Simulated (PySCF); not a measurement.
# Trimethylamine Trifluoroborane (C₃H₉BF₃N): spin-spin couplings at several levels of theory, part 2 of 3

PySCF 2.14.0. Atoms count from 0. Earlier steps stand in the parts before.

## 4. Spin-spin couplings: B3LYP/def2-TZVP

What the job is given:

```
{"job": {"kind": "j", "xc": "B3LYP", "basis": "def2-TZVP"}, "charge": 0, "multiplicity": 1}
C     -0.163064     1.598150    -0.018406
N      0.043274     0.140402    -0.009165
C      1.364747    -0.191007     0.549380
C     -0.096815    -0.409389    -1.367777
B     -1.131015    -0.554962     0.963845
F     -2.323944    -0.192454     0.391379
F     -0.927506    -0.009535     2.206225
F     -0.882706    -1.903068     0.906705
H     -1.167610     1.807527    -0.404329
H      0.595495     2.088242    -0.647999
H     -0.096862     1.968506     1.011370
H      1.464097    -1.282048     0.591045
H      1.424457     0.207346     1.569018
H      2.163166     0.239964    -0.074142
H      0.657890     0.029508    -2.038372
H     -1.105516    -0.184831    -1.733899
H      0.026335    -1.497715    -1.319975
```

With the program's defaults for keys left out, this is: B3LYP/def2-TZVP indirect spin-spin coupling, non-relativistic, gas phase.

Standard output:

```text
coarse grid: 14248 points
cycle   1  E = -499.1636190741  dE =  7.027e-01  |g| = 9.453e-01  |ddm| = 2.889e+00
cycle   2  E = -499.0069893454  dE =  1.566e-01  |g| = 1.448e+00  |ddm| = 1.325e+00
cycle   3  E = -499.3018819973  dE = -2.949e-01  |g| = 8.144e-02  |ddm| = 7.700e-01
cycle   4  E = -499.3029154372  dE = -1.033e-03  |g| = 4.825e-02  |ddm| = 9.572e-02
cycle   5  E = -499.3034190020  dE = -5.036e-04  |g| = 1.113e-02  |ddm| = 3.723e-02
cycle   6  E = -499.3034422769  dE = -2.327e-05  |g| = 2.703e-03  |ddm| = 7.187e-03
cycle   7  E = -499.3034435977  dE = -1.321e-06  |g| = 4.568e-04  |ddm| = 1.618e-03
final grid: 138984 points
cycle   8  E = -499.2929972045  dE = -2.168e-04  |g| = 9.615e-03  |ddm| = 8.933e-02
cycle   9  E = -499.2929898909  dE =  7.314e-06  |g| = 1.179e-02  |ddm| = 1.155e-02
cycle  10  E = -499.2930135501  dE = -2.366e-05  |g| = 9.726e-04  |ddm| = 5.899e-03
cycle  11  E = -499.2930136319  dE = -8.178e-08  |g| = 5.694e-04  |ddm| = 8.334e-04
cycle  12  E = -499.2930136985  dE = -6.660e-08  |g| = 9.257e-05  |ddm| = 4.244e-04
cycle  13  E = -499.2930137001  dE = -1.622e-09  |g| = 3.876e-05  |ddm| = 7.745e-05
cycle  14  E = -499.2930137004  dE = -2.598e-10  |g| = 5.682e-06  |ddm| = 1.923e-05
converged SCF energy = -499.2930137004

Indirect spin-spin couplings (Hz)
  i      j    bonds     total        FC       PSO       DSO        SD
  0 C    1 N    1     -4.077    -3.305     0.138    -0.125    -0.785
  0 C    2 C    2      0.458     0.717    -0.274     0.016         -
  0 C    3 C    2      0.463     0.721    -0.274     0.016         -
  0 C    4 B    2     -0.893    -0.881    -0.110     0.126    -0.027
  0 C    5 F    3      2.517     3.002    -0.448     0.138    -0.176
  0 C    6 F    3      2.165     2.608    -0.399     0.131    -0.175
  0 C    7 F    3     -0.107    -0.847     0.821    -0.312     0.231
  0 C    8 H    1    139.997   138.559     0.520     0.917         -
  0 C    9 H    1    134.320   132.740     0.712     0.868         -
  0 C   10 H    1    139.963   138.524     0.522     0.917         -
  0 C   11 H    3      9.076     9.206     0.346    -0.476         -
  0 C   12 H    3      1.896     1.901    -0.123     0.118         -
  0 C   13 H    3      2.265     2.285    -0.073     0.054         -
  0 C   14 H    3      2.388     2.405    -0.077     0.060         -
  0 C   15 H    3      1.801     1.807    -0.119     0.112         -
  0 C   16 H    3      9.096     9.226     0.346    -0.476         -
  1 N    2 C    1     -4.069    -3.296     0.137    -0.125    -0.785
  1 N    3 C    1     -4.063    -3.291     0.138    -0.125    -0.785
  1 N    4 B    1    -13.896   -13.635     0.375    -0.224    -0.411
  1 N    5 F    2    -15.769   -16.265     1.200    -0.126    -0.577
  1 N    6 F    2    -15.861   -16.359     1.205    -0.127    -0.580
  1 N    7 F    2    -15.785   -16.286     1.201    -0.127    -0.573
  1 N    8 H    2     -0.740    -0.609    -0.059    -0.068    -0.005
  1 N    9 H    2      0.579     0.689    -0.078    -0.025    -0.006
  1 N   10 H    2     -0.763    -0.634    -0.057    -0.067    -0.005
  1 N   11 H    2     -0.772    -0.644    -0.056    -0.068    -0.004
  1 N   12 H    2     -0.730    -0.598    -0.060    -0.067    -0.005
  1 N   13 H    2      0.575     0.685    -0.078    -0.025    -0.007
  1 N   14 H    2      0.575     0.685    -0.078    -0.025    -0.007
  1 N   15 H    2     -0.759    -0.630    -0.057    -0.068    -0.004
  1 N   16 H    2     -0.735    -0.604    -0.058    -0.068    -0.005
  2 C    3 C    2      0.450     0.709    -0.274     0.016         -
  2 C    4 B    2     -0.895    -0.884    -0.110     0.126    -0.027
  2 C    5 F    3     -0.110    -0.848     0.821    -0.312     0.229
  2 C    6 F    3      2.514     2.998    -0.450     0.139    -0.173
  2 C    7 F    3      2.255     2.705    -0.404     0.132    -0.178
  2 C    8 H    3      9.079     9.210     0.346    -0.476         -
  2 C    9 H    3      2.366     2.384    -0.077     0.060         -
  2 C   10 H    3      1.809     1.815    -0.118     0.112         -
  2 C   11 H    1    140.024   138.587     0.520     0.917         -
  2 C   12 H    1    139.988   138.551     0.521     0.917         -
  2 C   13 H    1    134.310   132.730     0.712     0.868         -
  2 C   14 H    3      2.319     2.337    -0.074     0.056         -
  2 C   15 H    3      9.072     9.202     0.346    -0.476         -
  2 C   16 H    3      1.837     1.843    -0.122     0.116         -
  3 C    4 B    2     -0.901    -0.890    -0.110     0.126    -0.027
  3 C    5 F    3      2.262     2.714    -0.407     0.132    -0.177
  3 C    6 F    3     -0.107    -0.843     0.820    -0.312     0.228
  3 C    7 F    3      2.618     3.112    -0.457     0.139    -0.176
  3 C    8 H    3      1.840     1.846    -0.122     0.116         -
  3 C    9 H    3      2.329     2.347    -0.075     0.057         -
  3 C   10 H    3      9.066     9.196     0.346    -0.476         -
  3 C   11 H    3      1.744     1.752    -0.116     0.109         -
  3 C   12 H    3      9.063     9.193     0.346    -0.477         -
  3 C   13 H    3      2.431     2.447    -0.079     0.063         -
  3 C   14 H    1    134.348   132.768     0.711     0.869         -
  3 C   15 H    1    139.966   138.527     0.520     0.918         -
  3 C   16 H    1    140.030   138.594     0.519     0.918         -
  4 B    5 F    1    -67.514   -43.621   -26.420     1.677     0.850
  4 B    6 F    1    -67.665   -43.780   -26.410     1.677     0.848
  4 B    7 F    1    -67.302   -43.412   -26.418     1.677     0.850
  4 B    8 H    3      0.749     0.714    -0.355     0.404    -0.014
  4 B    9 H    3      3.046     3.113     0.277    -0.347     0.003
  4 B   10 H    3      0.763     0.727    -0.360     0.411    -0.014
  4 B   11 H    3      0.782     0.744    -0.366     0.417    -0.014
  4 B   12 H    3      0.730     0.696    -0.350     0.398    -0.014
  4 B   13 H    3      3.038     3.105     0.277    -0.347     0.003
  4 B   14 H    3      3.030     3.097     0.277    -0.347     0.003
  4 B   15 H    3      0.767     0.730    -0.363     0.414    -0.014
  4 B   16 H    3      0.746     0.711    -0.355     0.404    -0.014
  5 F    6 F    2    -19.877    36.398   -62.412    -0.117     6.253
  5 F    7 F    2    -18.394    38.225   -62.875    -0.113     6.369
  5 F    8 H    4      2.174     2.379    -1.718     1.790    -0.276
  5 F    9 H    4     -0.223     0.093     0.876    -1.142    -0.049
  5 F   10 H    4     -0.685    -0.611     0.162    -0.096    -0.140
  5 F   11 H    4     -0.508     0.014     0.723    -1.167    -0.078
  5 F   12 H    4     -0.512    -0.004     0.728    -1.158    -0.078
  5 F   13 H    4      3.312     3.710     0.974    -1.447     0.075
  5 F   14 H    4     -0.332    -0.016     0.872    -1.138    -0.051
  5 F   15 H    4      2.024     2.212    -1.698     1.782    -0.272
  5 F   16 H    4     -0.643    -0.569     0.210    -0.143    -0.141
  6 F    7 F    2    -19.029    37.203   -62.417    -0.116     6.301
  6 F    8 H    4     -0.631    -0.559     0.211    -0.144    -0.140
  6 F    9 H    4     -0.358    -0.041     0.872    -1.138    -0.051
  6 F   10 H    4      2.003     2.186    -1.682     1.770    -0.270
  6 F   11 H    4     -0.686    -0.616     0.146    -0.078    -0.139
  6 F   12 H    4      2.205     2.408    -1.710     1.781    -0.274
  6 F   13 H    4     -0.196     0.119     0.881    -1.148    -0.048
  6 F   14 H    4      3.323     3.719     0.976    -1.448     0.076
  6 F   15 H    4     -0.514     0.006     0.726    -1.167    -0.078
  6 F   16 H    4     -0.512     0.000     0.725    -1.158    -0.079
  7 F    8 H    4     -0.506     0.004     0.724    -1.157    -0.079
  7 F    9 H    4      3.320     3.719     0.973    -1.446     0.075
  7 F   10 H    4     -0.511     0.007     0.727    -1.168    -0.077
  7 F   11 H    4      1.996     2.186    -1.704     1.787    -0.273
  7 F   12 H    4     -0.636    -0.558     0.224    -0.159    -0.142
  7 F   13 H    4     -0.351    -0.034     0.867    -1.132    -0.052
  7 F   14 H    4     -0.185     0.130     0.877    -1.143    -0.049
  7 F   15 H    4     -0.694    -0.620     0.156    -0.090    -0.140
  7 F   16 H    4      2.207     2.417    -1.731     1.798    -0.277
  8 H    9 H    2     -9.584    -9.329     1.801    -2.056         -
  8 H   10 H    2    -12.640   -12.439     1.526    -1.726         -
  8 H   11 H    4      3.127     3.493     1.599    -1.965         -
  8 H   13 H    4     -0.471    -0.146     1.256    -1.582         -
  8 H   15 H    4      0.240    -0.152    -1.698     2.090         -
  9 H   10 H    2     -9.564    -9.309     1.802    -2.057         -
  9 H   11 H    4     -0.455    -0.127     1.262    -1.590         -
  9 H   16 H    4     -0.457    -0.131     1.255    -1.581         -
 10 H   12 H    4      0.240    -0.154    -1.704     2.097         -
 10 H   14 H    4     -0.448    -0.121     1.259    -1.586         -
 10 H   16 H    4      3.140     3.506     1.600    -1.965         -
 11 H   12 H    2    -12.654   -12.454     1.524    -1.724         -
 11 H   13 H    2     -9.560    -9.305     1.801    -2.056         -
 11 H   16 H    4      0.235    -0.154    -1.687     2.076         -
 12 H   13 H    2     -9.579    -9.324     1.802    -2.057         -
 12 H   14 H    4     -0.459    -0.135     1.252    -1.577         -
 12 H   15 H    4      3.128     3.493     1.599    -1.965         -
 13 H   15 H    4     -0.441    -0.115     1.259    -1.586         -
 14 H   15 H    2     -9.538    -9.282     1.801    -2.057         -
 14 H   16 H    2     -9.561    -9.306     1.801    -2.056         -
 15 H   16 H    2    -12.663   -12.463     1.521    -1.721         -
```

Run time: 2.2 min. Hardware: 1 thread, shared host.

This basis has no tight s functions, so the Fermi-contact terms are rough.

Key values: J(C0,H8) 138.1 Hz, J(B4,F5) -67.5 Hz, J(F5,F6) -19.1 Hz (means over like pairs).

(Continued in part 3 of 3.)
